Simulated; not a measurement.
# Cd3Ru: from a guess to a relaxed structure, part 2 of 3

The task: take a trial cell of Cd3Ru to zero force and stress.

DFT PBE, scalar-relativistic, plane waves, PAW. The steps go on from the part before.

**4. Full relaxation**

File input.yaml:

```yaml
crystal:
  lattice:
    - [4.2956431, 0.0, 0.0]
    - [0.0, 4.2956431, 0.0]
    - [0.0, 0.0, 3.92623877]
  atoms:
    - { symbol: Cd, position: [0.0, 0.5, 0.5] }
    - { symbol: Cd, position: [0.5, 0.0, 0.5] }
    - { symbol: Cd, position: [0.5, 0.5, 0.0] }
    - { symbol: Ru, position: [0.0, 0.0, 0.0] }
basis:
  ecutwfc: 420
kpoints:
  mp_grid: { grid: [12, 12, 12] }
hamiltonian:
  xc: pbe
scf:
  occupations: { method: gaussian, width: 0.1 }
output:
  forces: true
  stress: true
  eigenvalues: true
  write_density: true
  write_potential: true
  elf: true
  volumetric_format: npy
relax:
  adjacent_minimum: "off"
  f_tol: 0.01
  max_steps: 80
  cell: { stress_tol: 0.05 }
```

On the command line:

```sh
$ dft run input.yaml --threads 1 --pin off --max-ram 2560MiB --backend cpu --events-out ev --progress --plain --runs-dir out
```

The log of the run:

```text
Warning: RAYON_NUM_THREADS=1 ignored (pool sized by the plan → 1); use --threads N
Engine: dft, x86_64-unknown-linux-gnu
Pseudopotentials: kind: paw
Pseudopotential: Cd, paw, valence charge 20, recommended cutoff 420 eV (normal), Cd.paw
Pseudopotential: Ru, paw, valence charge 16, recommended cutoff 420 eV (normal), Ru.paw
Functional definition: PBE
  parameter kappa = 0.804
  parameter beta = 0.06672455060314922
  exchange = pbe_x(kappa = kappa, mu = beta*pi^2/3)
  correlation = pbe_c(beta = beta)
Crystal: 4 atoms, lattice volume = 72.449 Å³
Basis set: ecut = 420 eV, 1421 PW (Γ), exchange–correlation on 60×60×54 points (8 copies of the dense FFT grid, shifted against one another)
Bands: 46, of which v1, the nominal top of the filled ones, is band 38 counted from 1 (37 counted from 0)
Symmetry: 16 space group operations
Space group: P4/mmm (ITA 123), of the structure as read, at distance tolerance 4.2e-5 Å
k-points: 196 of 1728
Non-local potential: Cd, projectors of the file, l = 0: 3, l = 1: 2, l = 2: 2, l = 3: 1
Non-local potential: Ru, projectors of the file, l = 0: 3, l = 1: 2, l = 2: 2, l = 3: 1
PAW form: soft (Blöchl's): semilocal exchange-correlation on the pseudo side does not see the compensation charge
PAW one-centre angular grid: Cd, 590 points (default); XC on 64 Gauss nodes
PAW one-centre angular grid: Ru, 590 points (default); XC on 64 Gauss nodes
Initial density: superposition of atomic densities (neutral atoms: chi_scale 0, normalization atom), corrected by the library's trained network
Initial wavefunctions: pseudopotential atomic-orbital guess
Functional: x = pbe(κ = 0.804, μ = 0.2195149727645171), c = pbe(β = 0.06672455060314922)
SCF iter   1: F=—  HF=-30641.312280 eV  |F-HF|=—  |Δ(HF+E_count)|=         —  Δρ=5.63e-3  dr2=1.41e-2  ethr=1.77e-3  ⟨swp⟩=6.0  Hψ=29911  notcnv=0  defer=99
preconditioner: auto → Kerker (q_TF=auto, 2.750 Å⁻¹)  [metal: Δε(μ)=0.026 eV  Ē_g=11.949 eV  σ=0.100 eV  W_gap=0.14  n_scr=26 (ndim 8)  ℏωp=28.9 eV  f_vac=0.000  D(μ)=1.86/eV (n_scr^D=10)]
SCF iter   2: F=—  HF=-30641.312251 eV  |F-HF|=—  |Δ(HF+E_count)|=   2.87e-5  Δρ=2.69e-3  dr2=4.18e-3  ethr=1.85e-5  ⟨swp⟩=2.0  Hψ=11105  notcnv=0  defer=126
SCF iter   3: F=—  HF=-30641.311707 eV  |F-HF|=—  |Δ(HF+E_count)|=   5.44e-4  Δρ=5.08e-4  dr2=4.22e-4  ethr=5.50e-6  ⟨swp⟩=1.2  Hψ=8593  notcnv=0  defer=126
SCF iter   4: F=—  HF=-30641.311625 eV  |F-HF|=—  |Δ(HF+E_count)|=   8.24e-5  Δρ=1.68e-4  dr2=2.17e-5  ethr=5.55e-7  ⟨swp⟩=2.0  Hψ=9863  notcnv=0  defer=126
SCF iter   5: F=—  HF=-30641.311686 eV  |F-HF|=—  |Δ(HF+E_count)|=   6.17e-5  Δρ=4.90e-5  dr2=2.09e-6  ethr=2.85e-8  ⟨swp⟩=2.1  Hψ=14738  notcnv=0  defer=126
SCF iter   6: F=—  HF=-30641.311686 eV  |F-HF|=—  |Δ(HF+E_count)|=   3.73e-7  Δρ=1.75e-5  dr2=1.63e-7  ethr=2.75e-9  ⟨swp⟩=2.0  Hψ=13840  notcnv=0  defer=126
SCF iter   7: F=-30641.311686 eV  HF=-30641.311686 eV  |F-HF|=5.26e-9  |Δ(HF+E_count)|=   3.08e-9  Δρ=4.79e-6  dr2=1.50e-8  ethr=1.32e-10  ⟨swp⟩=11.2  Hψ=55012  notcnv=0
SCF 1 converged in 7 iterations: F = -30641.311686 eV  dr2 = 1.50e-8
relax step   1: F+E_penalty+E_count = -30641.31168607 eV  Δ(F+E_penalty+E_count) = +0.000e0 eV  max|allowed force component| = 2.043e-28 eV/Å  Δτ_max = 0.0000 Å  P = +2.074 GPa  Ω = 72.449 Å³  (7 SCF iters, dr2 threshold 1.00e-7 eV, accepted)
Crystal: 4 atoms, lattice volume = 75.343 Å³
Basis set: ecut = 420 eV, 1461 PW (Γ), exchange–correlation on 60×60×54 points (8 copies of the dense FFT grid, shifted against one another)
Initial density: handed on by an earlier stage of this run
Initial wavefunctions: those handed on with the density
iter 1 solved again at ethr=1.45e-5 eV; its pass at ethr=3.10e-3 eV (dr2=1.10e-2 eV) is discarded
SCF iter   1: F=—  HF=-30641.358441 eV  |F-HF|=—  |Δ(HF+E_count)|=         —  Δρ=4.47e-3  dr2=1.08e-2  ethr=1.45e-5  ⟨swp⟩=2.0  Hψ=46959  notcnv=0
preconditioner: auto → Kerker (q_TF=auto, 2.732 Å⁻¹)  [metal: Δε(μ)=0.004 eV  Ē_g=11.714 eV  σ=0.100 eV  W_gap=0.02  n_scr=26 (ndim 8)  ℏωp=28.4 eV  f_vac=0.000  D(μ)=1.49/eV (n_scr^D=6)]
SCF iter   2: F=—  HF=-30641.356843 eV  |F-HF|=—  |Δ(HF+E_count)|=   1.60e-3  Δρ=2.23e-3  dr2=2.90e-3  ethr=1.42e-5  ⟨swp⟩=1.0  Hψ=9016  notcnv=0
SCF iter   3: F=—  HF=-30641.356412 eV  |F-HF|=—  |Δ(HF+E_count)|=   4.31e-4  Δρ=4.93e-4  dr2=2.36e-4  ethr=3.82e-6  ⟨swp⟩=1.9  Hψ=9405  notcnv=0
SCF iter   4: F=—  HF=-30641.356380 eV  |F-HF|=—  |Δ(HF+E_count)|=   3.19e-5  Δρ=1.86e-4  dr2=3.20e-5  ethr=3.10e-7  ⟨swp⟩=2.0  Hψ=12640  notcnv=0
SCF iter   5: F=—  HF=-30641.356372 eV  |F-HF|=—  |Δ(HF+E_count)|=   8.45e-6  Δρ=4.73e-5  dr2=4.32e-6  ethr=4.21e-8  ⟨swp⟩=2.1  Hψ=13979  notcnv=0
SCF iter   6: F=-30641.356370 eV  HF=-30641.356371 eV  |F-HF|=1.50e-7  |Δ(HF+E_count)|=   1.11e-6  Δρ=1.74e-5  dr2=3.05e-7  ethr=5.26e-10  ⟨swp⟩=6.8  Hψ=55771  notcnv=0
SCF 2 converged in 6 iterations: F = -30641.356370 eV  dr2 = 3.05e-7
relax step   2: F+E_penalty+E_count = -30641.35637041 eV  Δ(F+E_penalty+E_count) = -4.468e-2 eV  max|allowed force component| = 1.530e-28 eV/Å  Δτ_max = 0.0000 Å  P = -2.126 GPa  Ω = 75.343 Å³  energy of the carried Pulay correction = -1.264e-3 eV  (6 SCF iters, dr2 threshold 4.00e-7 eV, accepted)
Crystal: 4 atoms, lattice volume = 74.171 Å³
Basis set: ecut = 420 eV, 1417 PW (Γ), exchange–correlation on 60×60×54 points (8 copies of the dense FFT grid, shifted against one another)
iter 1 solved again at ethr=3.39e-6 eV; its pass at ethr=3.10e-3 eV (dr2=2.57e-3 eV) is discarded
SCF iter   1: F=—  HF=-30641.379108 eV  |F-HF|=—  |Δ(HF+E_count)|=         —  Δρ=2.43e-3  dr2=2.31e-3  ethr=3.39e-6  ⟨swp⟩=2.2  Hψ=46891  notcnv=0
preconditioner: auto → Kerker (q_TF=auto, 2.739 Å⁻¹)  [metal: Δε(μ)=0.032 eV  Ē_g=11.802 eV  σ=0.100 eV  W_gap=0.18  n_scr=26 (ndim 8)  ℏωp=28.6 eV  f_vac=0.000  D(μ)=1.46/eV (n_scr^D=6)]
SCF iter   2: F=—  HF=-30641.378754 eV  |F-HF|=—  |Δ(HF+E_count)|=   3.54e-4  Δρ=1.17e-3  dr2=6.29e-4  ethr=3.04e-6  ⟨swp⟩=1.0  Hψ=9016  notcnv=0
SCF iter   3: F=—  HF=-30641.378665 eV  |F-HF|=—  |Δ(HF+E_count)|=   8.87e-5  Δρ=2.68e-4  dr2=6.85e-5  ethr=8.27e-7  ⟨swp⟩=1.9  Hψ=9292  notcnv=0
SCF iter   4: F=—  HF=-30641.378612 eV  |F-HF|=—  |Δ(HF+E_count)|=   5.30e-5  Δρ=1.04e-4  dr2=9.17e-6  ethr=9.01e-8  ⟨swp⟩=2.0  Hψ=12776  notcnv=0
SCF iter   5: F=—  HF=-30641.378610 eV  |F-HF|=—  |Δ(HF+E_count)|=   2.60e-6  Δρ=2.76e-5  dr2=1.34e-6  ethr=1.21e-8  ⟨swp⟩=2.1  Hψ=14388  notcnv=0
SCF iter   6: F=-30641.378609 eV  HF=-30641.378609 eV  |F-HF|=4.02e-8  |Δ(HF+E_count)|=   3.61e-7  Δρ=1.04e-5  dr2=8.72e-8  ethr=5.26e-10  ⟨swp⟩=9.3  Hψ=57134  notcnv=0
SCF 3 converged in 6 iterations: F = -30641.378609 eV  dr2 = 8.72e-8
relax step   3: F+E_penalty+E_count = -30641.37860937 eV  Δ(F+E_penalty+E_count) = -2.224e-2 eV  max|allowed force component| = 7.258e-29 eV/Å  Δτ_max = 0.0000 Å  P = -0.699 GPa  Ω = 74.171 Å³  energy of the carried Pulay correction = -7.614e-4 eV  (6 SCF iters, dr2 threshold 4.00e-7 eV, accepted)
Crystal: 4 atoms, lattice volume = 73.614 Å³
Basis set: ecut = 420 eV, 1419 PW (Γ), exchange–correlation on 60×60×54 points (8 copies of the dense FFT grid, shifted against one another)
iter 1 solved again at ethr=5.23e-7 eV; its pass at ethr=3.10e-3 eV (dr2=3.98e-4 eV) is discarded
SCF iter   1: F=—  HF=-30641.380449 eV  |F-HF|=—  |Δ(HF+E_count)|=         —  Δρ=7.64e-4  dr2=3.12e-4  ethr=5.23e-7  ⟨swp⟩=2.0  Hψ=45448  notcnv=0
preconditioner: auto → Kerker (q_TF=auto, 2.743 Å⁻¹)  [metal: Δε(μ)=0.015 eV  Ē_g=11.857 eV  σ=0.100 eV  W_gap=0.08  n_scr=26 (ndim 8)  ℏωp=28.7 eV  f_vac=0.000  D(μ)=1.45/eV (n_scr^D=6)]
SCF iter   2: F=—  HF=-30641.380332 eV  |F-HF|=—  |Δ(HF+E_count)|=   1.17e-4  Δρ=3.74e-4  dr2=8.60e-5  ethr=4.11e-7  ⟨swp⟩=1.0  Hψ=9016  notcnv=0
SCF iter   3: F=—  HF=-30641.380316 eV  |F-HF|=—  |Δ(HF+E_count)|=   1.58e-5  Δρ=8.16e-5  dr2=6.51e-6  ethr=1.13e-7  ⟨swp⟩=2.8  Hψ=13551  notcnv=0
SCF iter   4: F=—  HF=-30641.380316 eV  |F-HF|=—  |Δ(HF+E_count)|=   7.98e-7  Δρ=2.64e-5  dr2=7.73e-7  ethr=8.56e-9  ⟨swp⟩=2.2  Hψ=11141  notcnv=0
iter 5 did not close the SCF: its close was put off for the readings that it lacked (scf_convergence_deferred on its scf_iter line)
SCF iter   5: F=-30641.380315 eV  HF=-30641.380315 eV  |F-HF|=5.20e-8  |Δ(HF+E_count)|=   2.02e-7  Δρ=8.35e-6  dr2=8.39e-8  ethr=1.02e-9  ⟨swp⟩=2.9  Hψ=15921  notcnv=0
SCF iter   6: F=-30641.380315 eV  HF=-30641.380315 eV  |F-HF|=5.58e-9  |Δ(HF+E_count)|=   1.98e-8  Δρ=2.85e-6  dr2=9.86e-9  ethr=1.10e-10  ⟨swp⟩=5.1  Hψ=54298  notcnv=0
SCF 4 converged in 6 iterations: F = -30641.380315 eV  dr2 = 9.86e-9
relax step   4: F+E_penalty+E_count = -30641.38031539 eV  Δ(F+E_penalty+E_count) = -1.706e-3 eV  max|allowed force component| = 9.466e-30 eV/Å  Δτ_max = 0.0000 Å  P = +0.057 GPa  Ω = 73.614 Å³  energy of the carried Pulay correction = -5.196e-4 eV  (6 SCF iters, dr2 threshold 4.00e-7 eV, accepted)
Crystal: 4 atoms, lattice volume = 73.656 Å³
iter 1 solved again at ethr=2.72e-8 eV; its pass at ethr=3.10e-3 eV (dr2=2.07e-5 eV) is discarded
SCF iter   1: F=—  HF=-30641.380375 eV  |F-HF|=—  |Δ(HF+E_count)|=         —  Δρ=1.25e-4  dr2=5.29e-6  ethr=2.72e-8  ⟨swp⟩=2.3  Hψ=36802  notcnv=0
preconditioner: auto → Kerker (q_TF=auto, 2.743 Å⁻¹)  [metal: Δε(μ)=0.012 eV  Ē_g=11.857 eV  σ=0.100 eV  W_gap=0.07  n_scr=26 (ndim 8)  ℏωp=28.7 eV  f_vac=0.000  D(μ)=1.45/eV (n_scr^D=6)]
SCF iter   2: F=—  HF=-30641.380327 eV  |F-HF|=—  |Δ(HF+E_count)|=   4.77e-5  Δρ=5.83e-5  dr2=1.37e-6  ethr=6.96e-9  ⟨swp⟩=1.0  Hψ=9019  notcnv=0
SCF iter   3: F=—  HF=-30641.380327 eV  |F-HF|=—  |Δ(HF+E_count)|=   1.19e-7  Δρ=1.41e-5  dr2=1.62e-7  ethr=1.81e-9  ⟨swp⟩=1.7  Hψ=9608  notcnv=0
SCF iter   4: F=—  HF=-30641.380327 eV  |F-HF|=—  |Δ(HF+E_count)|=   1.57e-8  Δρ=5.33e-6  dr2=2.22e-8  ethr=2.14e-10  ⟨swp⟩=2.0  Hψ=14387  notcnv=0
iter 5 did not close the SCF: its close was put off for the readings that it lacked (scf_convergence_deferred on its scf_iter line)
SCF iter   5: F=-30641.380327 eV  HF=-30641.380327 eV  |F-HF|=2.46e-9  |Δ(HF+E_count)|=   6.17e-9  Δρ=1.54e-6  dr2=3.74e-9  ethr=2.92e-11  ⟨swp⟩=2.1  Hψ=14664  notcnv=0
SCF iter   6: F=-30641.380327 eV  HF=-30641.380327 eV  |F-HF|=1.31e-10  |Δ(HF+E_count)|=   1.03e-9  Δρ=6.01e-7  dr2=2.41e-10  ethr=4.92e-12  ⟨swp⟩=4.6  Hψ=42760  notcnv=0
SCF 5 converged in 6 iterations: F = -30641.380327 eV  dr2 = 2.41e-10
relax step   5: F+E_penalty+E_count = -30641.38032713 eV  Δ(F+E_penalty+E_count) = -1.174e-5 eV  max|allowed force component| = 1.341e-29 eV/Å  Δτ_max = 0.0000 Å  P = -0.000 GPa  Ω = 73.656 Å³  energy of the carried Pulay correction = -5.377e-4 eV  (6 SCF iters, dr2 threshold 1.93e-8 eV, accepted)
Basis set: ecut = 420 eV, 1419 PW (Γ), exchange–correlation on 60×60×60 points (8 copies of the dense FFT grid, shifted against one another)
Initial wavefunctions: pseudopotential atomic-orbital guess (no wavefunctions were taken with the density)
iter 1 solved again at ethr=2.79e-8 eV; its pass at ethr=3.10e-3 eV (dr2=2.12e-5 eV) is discarded
SCF iter   1: F=—  HF=-30641.380526 eV  |F-HF|=—  |Δ(HF+E_count)|=         —  Δρ=2.36e-4  dr2=2.90e-6  ethr=2.79e-8  ⟨swp⟩=3.0  Hψ=55831  notcnv=0
preconditioner: auto → Kerker (q_TF=auto, 2.743 Å⁻¹)  [metal: Δε(μ)=0.013 eV  Ē_g=11.857 eV  σ=0.100 eV  W_gap=0.07  n_scr=26 (ndim 8)  ℏωp=28.7 eV  f_vac=0.000  D(μ)=1.45/eV (n_scr^D=6)]
SCF iter   2: F=—  HF=-30641.380695 eV  |F-HF|=—  |Δ(HF+E_count)|=   1.69e-4  Δρ=1.21e-4  dr2=7.81e-7  ethr=3.82e-9  ⟨swp⟩=1.1  Hψ=9031  notcnv=0
SCF iter   3: F=—  HF=-30641.380719 eV  |F-HF|=—  |Δ(HF+E_count)|=   2.40e-5  Δρ=3.93e-6  dr2=3.41e-9  ethr=1.03e-9  ⟨swp⟩=2.3  Hψ=14637  notcnv=0
SCF iter   4: F=—  HF=-30641.380719 eV  |F-HF|=—  |Δ(HF+E_count)|=   6.25e-9  Δρ=7.52e-7  dr2=2.06e-10  ethr=4.48e-12  ⟨swp⟩=2.0  Hψ=15747  notcnv=0
iter 5 did not close the SCF: its close was put off for the readings that it lacked (scf_convergence_deferred on its scf_iter line)
SCF iter   5: F=-30641.380719 eV  HF=-30641.380719 eV  |F-HF|=0.00e0  |Δ(HF+E_count)|=  4.11e-10  Δρ=2.03e-7  dr2=2.32e-11  ethr=1.00e-12  ⟨swp⟩=1.0  Hψ=9017  notcnv=0
SCF iter   6: F=-30641.380719 eV  HF=-30641.380719 eV  |F-HF|=1.46e-11  |Δ(HF+E_count)|=  1.46e-11  Δρ=5.30e-8  dr2=2.07e-12  ethr=1.00e-12  ⟨swp⟩=4.1  Hψ=34927  notcnv=0
SCF 6 converged in 6 iterations: F = -30641.380719 eV  dr2 = 2.07e-12
relax step   6: F+E_penalty+E_count = -30641.38071859 eV  Δ(F+E_penalty+E_count) = -3.915e-4 eV  max|allowed force component| = 6.311e-30 eV/Å  Δτ_max = 0.0000 Å  P = +0.003 GPa  Ω = 73.656 Å³  stress off target by 1.53e-2 GPa  SCF on the basis re-selected at this cell (its energy is not comparable with the rows above)  (6 SCF iters)
basis re-selected at this cell: Δ(F+E_penalty+E_count) = -3.915e-4 eV, ΔP = +0.003 GPa vs the last step (what re-selecting the basis moved, of the pressure what is left beyond the Pulay correction that the steps carried, after the strain that the cell walked since its last selection, with what the two solves' SCF thresholds leave and, on support functions, any second-order correction that the steps lacked; it is no measure of the basis error at this ecutwfc). The dense FFT grid was sized anew with the basis: this SCF ran on 30×30×30 points, the steps before it on 30×30×27, so part of this shift can come from that change (see relax.cell in the input reference). This SCF's stress stands 1.53e-2 GPa from its target on what of the cell is left free (relax.cell.stress_tol is 5.00e-2 GPa) and its largest allowed force component is 6.31e-30 eV/Å (relax.f_tol is 1.00e-2 eV/Å): within both
SCF converged after 6 iterations
Free energy (F): -30641.380719 eV
Harris-Foulkes:  -30641.380719 eV  (|F-HF|=1.46e-11)
Internal energy: -30641.373476 eV  (E = F + TS)
E sigma→0 (E₀):  -30641.377097 eV
Entropy (-TS):   -0.007243 eV (-1.811 meV/atom)
Fermi energy:    17.040037 eV
--- Per-component energies (eV) ---
  E_band       = -1164.724768
  E_kinetic    = 2031.127186
  E_local      = -9639.438083  (includes V_loc(G=0)·N_el)
  E_nonlocal   = 442.437621
  E_hartree    = 4371.605001
  E_xc         = -722.470502
  E_vxc        = -906.520533  (∫ρ·V_xc dr)
  E_paw        = -15706.787513  (= ΣΔE_a)
  E_vpaw       = -1835.540785  (= ΣTr[D̂ρ^β])
  E_aug_tail   = -0.000129  (compensation charges beyond the density's cutoff)
  E_ewald      = -11417.847057
  E_smearing   = -0.007243  (= −TS)
  E_closure    = -0.000000  (closes the sum)
  Σ components = -30641.380719   (vs F -30641.380719, Δ=0.00e0)
--- Forces (eV/Å), atoms counted from 1 ---
  atom   1  Cd    -0.00000000    -0.00000000     0.00000000
  atom   2  Cd     0.00000000     0.00000000     0.00000000
  atom   3  Cd     0.00000000     0.00000000     0.00000000
  atom   4  Ru     0.00000000     0.00000000     0.00000000
  max |Σ_I F_I| component: 0.00e0 eV/Å
--- Stress (GPa, compression-positive) ---
       -0.003207       0.000000       0.000000
        0.000000      -0.003207       0.000000
        0.000000       0.000000       0.015288
  P = ⅓ Tr σ = 0.0030 GPa (0.030 kbar)
--- Band table (eV; the first three rows and the last of 196) ---
  k-point 0: bands = ["-85.7896", "-85.7831", "-85.7826", "-54.6395", "-46.9123", "-46.9116", "-46.9116", "-46.7964", "-46.7964", "-46.7959", "-46.7954", "-46.7954", "-46.7953", "-24.6761", "-24.6760", "-24.6760", "6.9331", "7.2742", "7.2742", "7.2749", "7.6510", "7.6518", "8.2311", "8.4162", "8.4162", "8.4163", "8.7220", "8.7225", "9.1579", "9.2084", "9.2088", "9.2088", "15.4451", "15.4466", "16.6562", "16.6569", "16.6569", "17.0446", "17.0446", "17.0496", "21.6938", "21.6968", "21.8997", "25.0752", "25.0752", "25.0776"]
  k-point 1: bands = ["-85.7894", "-85.7832", "-85.7826", "-54.6395", "-46.9120", "-46.9114", "-46.9114", "-46.7965", "-46.7965", "-46.7962", "-46.7954", "-46.7954", "-46.7953", "-24.6763", "-24.6760", "-24.6760", "6.9609", "7.2836", "7.2977", "7.2977", "7.6634", "7.6761", "8.2950", "8.4069", "8.4192", "8.4192", "8.7039", "8.7232", "9.1408", "9.1650", "9.1650", "9.2084", "15.2414", "15.4460", "16.3815", "16.3815", "16.6523", "16.8607", "17.3995", "17.3995", "21.6115", "21.8086", "22.3100", "25.0024", "25.0410", "25.0410"]
  k-point 2: bands = ["-85.7891", "-85.7835", "-85.7826", "-54.6395", "-46.9111", "-46.9109", "-46.9109", "-46.7973", "-46.7970", "-46.7970", "-46.7955", "-46.7955", "-46.7954", "-24.6771", "-24.6761", "-24.6761", "7.0402", "7.3084", "7.3675", "7.3675", "7.6947", "7.7487", "8.3803", "8.4262", "8.4262", "8.4624", "8.6767", "8.7261", "9.0422", "9.0422", "9.0907", "9.2085", "14.5890", "15.4487", "16.0409", "16.0409", "16.6215", "16.6417", "17.9794", "17.9794", "21.3883", "21.8636", "23.5294", "24.7132", "24.7132", "24.8340"]
  k-point 195: bands = ["-85.7856", "-85.7848", "-85.7848", "-54.6393", "-46.9478", "-46.8860", "-46.8856", "-46.8195", "-46.8195", "-46.8190", "-46.7784", "-46.7784", "-46.7780", "-24.6788", "-24.6788", "-24.6788", "7.3897", "7.3897", "7.3903", "7.4586", "7.9728", "7.9741", "7.9741", "8.3784", "8.3793", "8.3793", "8.6270", "8.6273", "9.1226", "9.1226", "9.1229", "14.3529", "14.3529", "14.3543", "14.3666", "15.6329", "15.6329", "15.6338", "16.7782", "16.7784", "19.4404", "19.4424", "19.4424", "19.8741", "30.2912", "30.5707"]
--- Relaxed structure (5 steps of the walk, 5 accepted, 1 SCFs on fresh bases) ---
  F+E_penalty+E_count = -30641.38071859 eV   max|allowed force component| = 6.311e-30 eV/Å   (the final SCF, on the basis selected at the relaxed cell)
  cell:  # Å, volume = 73.6558 Å³
    - [4.1922733672655, -1.984529901593895e-34, 0.0]
    - [-1.984529901593895e-34, 4.1922733672655, 0.0]
    - [0.0, 0.0, 4.19090515293989]
  atoms:
    - { symbol: Cd, position: [-3.026219037348218e-34, 0.5, 0.5] }
    - { symbol: Cd, position: [0.5, 1.5763495826531277e-34, 0.5] }
    - { symbol: Cd, position: [0.5, 0.5, 0.0] }
    - { symbol: Ru, position: [2.2413964346142243e-34, -1.1280593498083478e-34, 0.0] }
```

It took 2.3 min on 1 thread of AMD EPYC 7B13 (Zen 3), shared host; peak memory 0.76 GiB.

Step by step:

```csv
step,E - E(step 1) (eV/cell),largest force component (eV/Å),pressure (GPa),volume (Å³)
1,0.0000,0.0000,2.07,72.45
2,-0.0447,0.0000,-2.13,75.34
3,-0.0669,0.0000,-0.70,74.17
4,-0.0686,0.0000,0.06,73.61
5,-0.0686,0.0000,0.00,73.66
6,-0.0690,0.0000,0.00,73.66
```

Step 1 is the start. Step 6 repeats the geometry before it on a plane-wave basis chosen anew for that cell, so its energy need not be comparable with the rows above.

|  | before | after | change |
| --- | --- | --- | --- |
| a (Å) | 4.296 | 4.192 | -2.4 % |
| b (Å) | 4.296 | 4.192 | -2.4 % |
| c (Å) | 3.926 | 4.191 | +6.7 % |
| volume (Å³/atom) | 18.11 | 18.41 | +1.7 % |
| shortest distance (Å) | 2.910 | 2.964 | +1.9 % |
| space group (0.01 Å) | P4/mmm | Pm-3m | changed |

Forces and stress were held to the start's 16 operations: a distortion of lower symmetry was not tested.

Density in a lattice plane of the grid's cell (edges 4.19 and 4.19 Å, at 0.000 of the third edge), which holds Cd and Ru.

Values in e/Å³, 12 rows by 12 columns:
```
 8.56  6.36  2.25  0.46  0.18  0.13  0.11  0.13  0.18  0.46  2.25  6.36
 3.43  2.25  0.80  0.29  0.19  0.17  0.17  0.17  0.19  0.29  0.80  2.25
 0.58  0.46  0.29  0.23  0.26  0.42  0.52  0.42  0.26  0.23  0.29  0.46
 0.18  0.18  0.19  0.26  0.63  2.08  3.26  2.08  0.63  0.26  0.19  0.18
 0.12  0.13  0.17  0.42  2.08  9.61 15.34  9.61  2.08  0.42  0.17  0.13
 0.10  0.11  0.17  0.52  3.26 15.33 24.41 15.33  3.26  0.52  0.17  0.11
 0.12  0.13  0.17  0.42  2.08  9.61 15.34  9.61  2.08  0.42  0.17  0.13
 0.18  0.18  0.19  0.26  0.63  2.08  3.26  2.08  0.63  0.26  0.19  0.18
 0.58  0.46  0.29  0.23  0.26  0.42  0.52  0.42  0.26  0.23  0.29  0.46
 3.43  2.25  0.80  0.29  0.19  0.17  0.17  0.17  0.19  0.29  0.80  2.25
 8.56  6.36  2.25  0.46  0.18  0.13  0.11  0.13  0.18  0.46  2.25  6.36
10.08  8.56  3.42  0.58  0.18  0.12  0.10  0.12  0.18  0.58  3.42  8.56
```
Columns run along the first of these edges and rows up along the second, over one cell in 12 and 12 even steps from the bottom left corner. Atoms in the plane (fractional): Cd at (0.50, 0.50), Ru at (0.00, 0.00).

ELF in the same plane.

Values, 12 rows by 12 columns:
```
0.56 0.65 0.52 0.25 0.21 0.22 0.22 0.22 0.21 0.25 0.52 0.65
0.62 0.52 0.32 0.22 0.23 0.21 0.20 0.21 0.23 0.22 0.32 0.52
0.30 0.25 0.22 0.24 0.20 0.20 0.21 0.20 0.20 0.24 0.22 0.25
0.20 0.21 0.23 0.20 0.24 0.37 0.43 0.37 0.24 0.20 0.23 0.21
0.20 0.22 0.21 0.20 0.37 0.59 0.72 0.59 0.37 0.20 0.21 0.22
0.21 0.22 0.20 0.21 0.43 0.72 0.89 0.72 0.43 0.21 0.20 0.22
0.20 0.22 0.21 0.20 0.37 0.59 0.72 0.59 0.37 0.20 0.21 0.22
0.20 0.21 0.23 0.20 0.24 0.37 0.43 0.37 0.24 0.20 0.23 0.21
0.30 0.25 0.22 0.24 0.20 0.20 0.21 0.20 0.20 0.24 0.22 0.25
0.62 0.52 0.32 0.22 0.23 0.21 0.20 0.21 0.23 0.22 0.32 0.52
0.56 0.65 0.52 0.25 0.21 0.22 0.22 0.22 0.21 0.25 0.52 0.65
0.13 0.56 0.62 0.30 0.20 0.20 0.21 0.20 0.20 0.30 0.62 0.56
```
Columns run along the first of these edges and rows up along the second, over one cell in 12 and 12 even steps from the bottom left corner. Atoms in the plane (fractional): Cd at (0.50, 0.50), Ru at (0.00, 0.00).

Both are smooth fields of the valence electrons: close to the nuclei they are not physical.

(Continued in part 3 of 3.)
